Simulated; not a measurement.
# CuSi3B: one candidate of a structure search, part 2 of 2

The task: take a trial cell of CuSi3B to zero force and stress.

DFT PBE, scalar-relativistic, plane waves, PAW. Earlier steps stand in the parts before.

## (4) Full relaxation

The end of the coarse run is made exact in the group found at a tolerance of 0.06 Å and reduced to its primitive cell.

File input.yaml:

```yaml
crystal:
  lattice:
    - [3.1265874623, 0.0, 0.0]
    - [0.0, 3.1265874623, 0.0]
    - [0.0, 0.0, 6.6367284184]
  atoms:
    - { symbol: Si, position: [0.5, 0.5, 0.7002195915] }
    - { symbol: Si, position: [0.5, 0.5, 0.2997804085] }
    - { symbol: Si, position: [0.0, 0.0, 0.5] }
    - { symbol: Cu, position: [0.0, 0.0, 0.0] }
    - { symbol: B, position: [0.5, 0.5, 0.0] }
basis:
  ecutwfc: 420
kpoints:
  mp_grid: { grid: [12, 12, 6] }
hamiltonian:
  xc: pbe
scf:
  occupations: { method: gaussian, width: 0.1 }
output:
  forces: true
  stress: true
  eigenvalues: true
  write_density: true
  write_potential: true
  elf: true
  volumetric_format: npy
relax:
  adjacent_minimum: "off"
  f_tol: 0.01
  max_steps: 80
  cell: { stress_tol: 0.05 }
```

Run with:

```console
$ dft run input.yaml --threads 1 --pin off --max-ram 2560MiB --backend cpu --events-out ev --progress --plain --runs-dir out
```

Output, cut to the lines that bear on the results:

```text
Warning: RAYON_NUM_THREADS=1 ignored (pool sized by the plan → 1); use --threads N
[...]
Pseudopotentials: kind: paw
Pseudopotential: Si, paw, valence charge 4, recommended cutoff 420 eV (normal), Si.paw
Pseudopotential: Cu, paw, valence charge 19, recommended cutoff 420 eV (normal), Cu.paw
Pseudopotential: B, paw, valence charge 3, recommended cutoff 420 eV (normal), B.paw
Functional definition: PBE
[...]
Crystal: 5 atoms, lattice volume = 64.878 Å³
Basis set: ecut = 420 eV, 1295 PW (Γ), exchange–correlation on 48×48×90 points (8 copies of the dense FFT grid, shifted against one another)
Bands: 22, of which v1, the nominal top of the filled ones, is band 17 counted from 1 (16 counted from 0)
Symmetry: 16 space group operations
Space group: P4/mmm (ITA 123), of the structure as read, at distance tolerance 4.0e-5 Å
k-points: 112 of 864
[...]
--- Stress (GPa, compression-positive) ---
       -0.010952       0.000000       0.000000
        0.000000      -0.010952       0.000000
        0.000000       0.000000      -0.003716
  P = ⅓ Tr σ = -0.0085 GPa (-0.085 kbar)
--- Band table (eV; the first three rows and the last of 112) ---
[... band rows left out ...]
[...]
--- Relaxed structure (5 steps of the walk, 5 accepted, 2 SCFs on fresh bases) ---
  F+E_penalty+E_count = -8685.98634556 eV   max|allowed force component| = 2.662e-4 eV/Å   (the final SCF, on the basis selected at the relaxed cell)
  cell:  # Å, volume = 64.9300 Å³
    - [3.1186893217838976, 1.8713930875713005e-35, 0.0]
    - [1.8713930875713005e-35, 3.1186893217838976, 0.0]
    - [0.0, 0.0, 6.67576560996459]
  atoms:
    - { symbol: Si, position: [0.5, 0.5, 0.7019089691573215] }
    - { symbol: Si, position: [0.5, 0.5, 0.2980910308426788] }
    - { symbol: Si, position: [-1.0696530172336085e-34, -6.53919760453843e-36, 0.5000000000000001] }
    - { symbol: Cu, position: [4.165502335172266e-34, 2.4254396358534076e-35, 0.0] }
    - { symbol: B, position: [0.5, 0.5, 0.0] }
```

It took 2.3 min on 1 thread of Intel Xeon at 2.50GHz (Skylake/Cascade Lake), shared host; peak memory 0.47 GiB.

Step by step:

```
step  E - E(step 1) (eV/cell)  largest force component (eV/Å)  pressure (GPa)  volume (Å³)
   1                   0.0000                          0.0878            0.20        64.88
   2                  -0.0022                          0.0336            0.02        64.92
   3                  -0.0024                          0.0122           -0.01        64.93
   4                  -0.0025                          0.0003            0.02        64.92
   5                  -0.0025                          0.0003            0.02        64.92
   6                  -0.0025                          0.0003           -0.01        64.93
   7                  -0.0025                          0.0003           -0.01        64.93
```

Step 1 is the start. Steps 5, 7 each repeat the geometry before them on a plane-wave basis chosen anew, so the energy can jump there without any move.

|  | before | after | change |
| --- | --- | --- | --- |
| a (Å) | 3.127 | 3.119 | -0.3 % |
| b (Å) | 3.127 | 3.119 | -0.3 % |
| c (Å) | 6.637 | 6.676 | +0.6 % |
| volume (Å³/atom) | 12.98 | 12.99 | +0.1 % |
| shortest distance (Å) | 1.990 | 1.990 | 0.0 % |
| space group (0.01 Å) | P4/mmm | P4/mmm | same |

Forces and stress were held to the start's 16 operations: a distortion of lower symmetry was not tested.

Density in a lattice plane of the grid's cell (edges 3.12 and 6.68 Å, at 0.500 of the third edge), which holds Si and B.

Values in e/Å³, 12 rows by 6 columns:
```
0.14 0.24 0.56 0.83 0.56 0.24
0.11 0.19 0.45 0.66 0.45 0.19
0.14 0.23 0.31 0.19 0.31 0.23
0.19 0.30 0.33 0.11 0.33 0.30
0.20 0.26 0.37 0.38 0.37 0.26
0.18 0.20 0.26 0.28 0.26 0.20
0.20 0.26 0.37 0.38 0.37 0.26
0.19 0.30 0.33 0.11 0.33 0.30
0.14 0.23 0.31 0.19 0.31 0.23
0.11 0.19 0.45 0.66 0.45 0.19
0.14 0.24 0.56 0.83 0.56 0.24
0.16 0.29 0.59 0.24 0.59 0.29
```
Columns run along the first of these edges and rows up along the second, over one cell in 6 and 12 even steps from the bottom left corner. Atoms in the plane (fractional): Si at (0.50, 0.70), Si at (0.50, 0.30), B at (0.50, 0.00).

ELF in the same plane.

Values, 12 rows by 6 columns:
```
0.18 0.44 0.72 0.71 0.72 0.44
0.12 0.37 0.79 0.89 0.79 0.37
0.20 0.46 0.41 0.40 0.41 0.46
0.34 0.62 0.50 0.45 0.50 0.62
0.26 0.45 0.63 0.54 0.63 0.45
0.17 0.24 0.35 0.40 0.35 0.24
0.26 0.45 0.63 0.54 0.63 0.45
0.34 0.62 0.50 0.45 0.50 0.62
0.20 0.46 0.41 0.40 0.41 0.46
0.12 0.37 0.79 0.89 0.79 0.37
0.18 0.44 0.72 0.71 0.72 0.44
0.23 0.49 0.35 0.02 0.35 0.49
```
Columns run along the first of these edges and rows up along the second, over one cell in 6 and 12 even steps from the bottom left corner. Atoms in the plane (fractional): Si at (0.50, 0.70), Si at (0.50, 0.30), B at (0.50, 0.00).

Both are smooth fields of the valence electrons: close to the nuclei they are not physical.

The highest ELF values outside the cores: 0.91 on the B–Si line, 1.0 Å from B; 0.79 on the Si–Si line, 0.9 Å from Si; 0.66 in the shell around B, 0.8 Å from B.

## (5) Changing settings: dr2_threshold 1.0e-11

File input.yaml:

```yaml
crystal:
  lattice:
    - [3.1186893218, 0.0, 0.0]
    - [0.0, 3.1186893218, 0.0]
    - [0.0, 0.0, 6.67576561]
  atoms:
    - { symbol: Si, position: [0.5, 0.5, 0.7019089692] }
    - { symbol: Si, position: [0.5, 0.5, 0.2980910308] }
    - { symbol: Si, position: [0.0, 0.0, 0.5] }
    - { symbol: Cu, position: [0.0, 0.0, 0.0] }
    - { symbol: B, position: [0.5, 0.5, 0.0] }
basis:
  ecutwfc: 420
kpoints:
  mp_grid: { grid: [12, 12, 6] }
hamiltonian:
  xc: pbe
scf:
  occupations: { method: gaussian, width: 0.1 }
  convergence: { dr2_threshold: 1.0e-11 }
output:
  forces: true
  eigenvalues: true
  stress: true
```

Run with:

```console
$ dft run input.yaml --threads 1 --pin off --max-ram 2560MiB --backend cpu --events-out ev --progress --plain --runs-dir out
```

Output, cut to the lines that bear on the results:

```text
Warning: RAYON_NUM_THREADS=1 ignored (pool sized by the plan → 1); use --threads N
[...]
[... 5 set-up lines as earlier in the session ...]
[...]
Crystal: 5 atoms, lattice volume = 64.930 Å³
Basis set: ecut = 420 eV, 1295 PW (Γ), exchange–correlation on 48×48×90 points (8 copies of the dense FFT grid, shifted against one another)
Bands: 22, of which v1, the nominal top of the filled ones, is band 17 counted from 1 (16 counted from 0)
[... 2 set-up lines as earlier in the session ...]
k-points: 112 of 864
[...]
SCF iter   1: F=—  HF=-8685.990547 eV  |F-HF|=—  |Δ(HF+E_count)|=         —  Δρ=4.60e-3  dr2=3.29e-2  ethr=1.77e-3  ⟨swp⟩=5.7  Hψ=12153  notcnv=0
[...]
SCF iter  10: F=-8685.986346 eV  HF=-8685.986346 eV  |F-HF|=1.82e-12  |Δ(HF+E_count)|=  1.46e-11  Δρ=6.11e-8  dr2=3.04e-12  ethr=1.00e-12  ⟨swp⟩=7.8  Hψ=11546  notcnv=0
[...]
SCF converged after 10 iterations
Free energy (F): -8685.986346 eV
[...]
E sigma→0 (E₀):  -8685.981733 eV
Entropy (-TS):   -0.009226 eV (-1.845 meV/atom)
Fermi energy:    11.017897 eV
[...]
--- Forces (eV/Å), atoms counted from 1 ---
  atom   1  Si     0.00000000     0.00000000    -0.00026480
  atom   2  Si     0.00000000     0.00000000     0.00026480
  atom   3  Si     0.00000000    -0.00000000     0.00000000
  atom   4  Cu     0.00000000     0.00000000     0.00000000
  atom   5  B      0.00000000     0.00000000     0.00000000
[...]
--- Stress (GPa, compression-positive) ---
       -0.010949       0.000000       0.000000
        0.000000      -0.010949       0.000000
        0.000000       0.000000      -0.003723
  P = ⅓ Tr σ = -0.0085 GPa (-0.085 kbar)
--- Band table (eV; the first three rows and the last of 112) ---
[... band rows left out ...]
[...]
```

Wall time 19 s (1 thread of Intel Xeon at 2.50GHz (Skylake/Cascade Lake), shared host); peak memory 0.44 GiB.

```tsv
run	ending	energy change	pressure (GPa)	gap (eV)	force (eV/Å)	cycles	time
step 4	converged	0	0.0	0.00	0.00	-	2.3 min
variant	converged	0.0 meV/atom	0.0	0.00	0.00	10	19 s
```

Same state: the changed convergence setting leaves the energy within 0.5 meV/atom.

## (6) What came out

What follows sums up all 2 parts. Changes of volume or cell count from the first structure of part 1.

| quantity | value |
| --- | --- |
| symmetry at the end (tolerance 0.05 Å) | space group P4/mmm (No. 123) |
| conventional cell | a = 3.119 Å, b = 3.119 Å, c = 6.676 Å, α = 90.00°, β = 90.00°, γ = 90.00° |
| volume | 12.99 Å³/atom |
| energy over the elements | +0.51 eV/atom |
| gap on the mesh | none (metal) |

In words: The space group P4/mmm (No. 123) is kept, and the volume per atom grows by 19.1 % from the first guess. The formation energy is positive, so the separate elements lie lower. No finished test with a distortion of lower symmetry is shown, so the end may be a saddle point.
